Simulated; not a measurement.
# LaAg: a line through a two-coordinate scan

Aim: follow the energy of LaAg (Pm-3m, No. 221; 2 atoms in the cell) along one coordinate, c/a of the conventional cell, with the other held at volume per atom = 30.35 Å³.

Method: DFT PBE, scalar-relativistic, plane waves, PAW.

## Step 1: The system as given

It takes space group Pm-3m (No. 221, cubic). The conventional cell has a = 3.831 Å, b = 3.831 Å, c = 3.831 Å, α = 90.00°, β = 90.00°, γ = 90.00°. Around La (site symmetry m-3m) lie 8 Ag at 3.32 Å. Around Ag (site symmetry m-3m) lie 8 La at 3.32 Å.

Coordinates:

```cif
data_structure
_symmetry_space_group_name_H-M 'Pm-3m'
_symmetry_Int_Tables_number 221
_cell_length_a 3.8306
_cell_length_b 3.8306
_cell_length_c 3.8306
_cell_angle_alpha 90.000
_cell_angle_beta 90.000
_cell_angle_gamma 90.000
_cell_volume 56.21
loop_
_atom_site_label
_atom_site_type_symbol
_atom_site_symmetry_multiplicity
_atom_site_Wyckoff_symbol
_atom_site_fract_x
_atom_site_fract_y
_atom_site_fract_z
_atom_site_occupancy
La1 La 1 a 0.00000 0.00000 0.00000 1
Ag1 Ag 1 b 0.50000 0.50000 0.50000 1
```

This cell was relaxed beforehand with the same method: volume 28.10 Å³/atom, gap on the mesh none (metal).

## Step 2: Plan of the line

The energy is mapped over volume and the cell's shape.

First coordinate, volume per atom: 7 values from 24.73 to 31.48 Å³. Second coordinate, c/a of the conventional cell: 9 values from 0.870 to 1.518.

Nothing else is relaxed (symmetry fixes all fractional coordinates). Energies count from the relaxed crystal. Points are written as (first, second).

## Step 3: The run at (30.35 Å³, 0.870)

The input, input.yaml:

```yaml
crystal:
  lattice:
    - [4.1165890345, 0.0, 0.0]
    - [0.0, 4.1165890345, 0.0]
    - [0.0, 0.0, 3.5822557779]
  atoms:
    - { symbol: La, position: [0.0, 0.0, 0.0] }
    - { symbol: Ag, position: [0.5, 0.5, 0.5] }
basis:
  ecutwfc: 420
kpoints:
  mp_grid: { grid: [14, 14, 14] }
hamiltonian:
  xc: pbe
scf:
  occupations: { method: gaussian, width: 0.15 }
output:
  forces: true
  stress: true
  eigenvalues: true
```

Launch:

```sh
dft run input.yaml --threads 2 --pin off --max-ram 5120MiB --backend cpu --events-out ev --progress --plain --runs-dir out
```

Further runs follow: the other points of the line.

Q: Predict the outcome of this session. Wanted: for each run, c/a of the conventional cell; energy; slope; pressure.

**Answer**, as computed:

```
c/a of the conventional cell  step  energy (meV/atom)  slope (meV/atom per unit)  pressure (GPa)
                       0.870     3                 50                       −419           −3.50
                       0.933     4                 30                       −195           −3.36
                       1.000     5                 25                          0           −3.29
                       1.072     6                 30                        155           −3.38
                       1.149     7                 48                        296           −3.53
                       1.232     8                 76                        376           −3.74
                       1.321     9                111                        401           −4.01
                       1.416    10                151                        436           −4.23
                       1.518    11                198                        495           −4.37
```

Energies count from the relaxed crystal. Slopes come from the forces and the stress, not from differences of energies.

**Reading.** Along the line the energy is lowest at 1.000, 25 meV/atom from the zero. Energies and slopes round the minimum, fitted together, put the minimum at 1.0000, with a curvature of about 2200 meV/atom per (unit)². The highest point, at 1.518, lies 173 meV/atom above the lowest. This is one cut through a surface in two coordinates; the map's lowest point lies off it. Spin-orbit coupling is left out, which matters for the bands of La.

Time and hardware: 11 timed runs behind this (inputs of 2 atoms) took 4.4 s to 9 min of wall time each (median 9.2 s), on 2 threads of AMD EPYC 7R43 (Zen 3) or Arm Neoverse V1. Of these: PBE single point (9 runs), 4.4 to 13 s each; PBE cell relaxation, 25 s. This isn't a like-for-like benchmark. The hosts were shared, and the program was a development build.
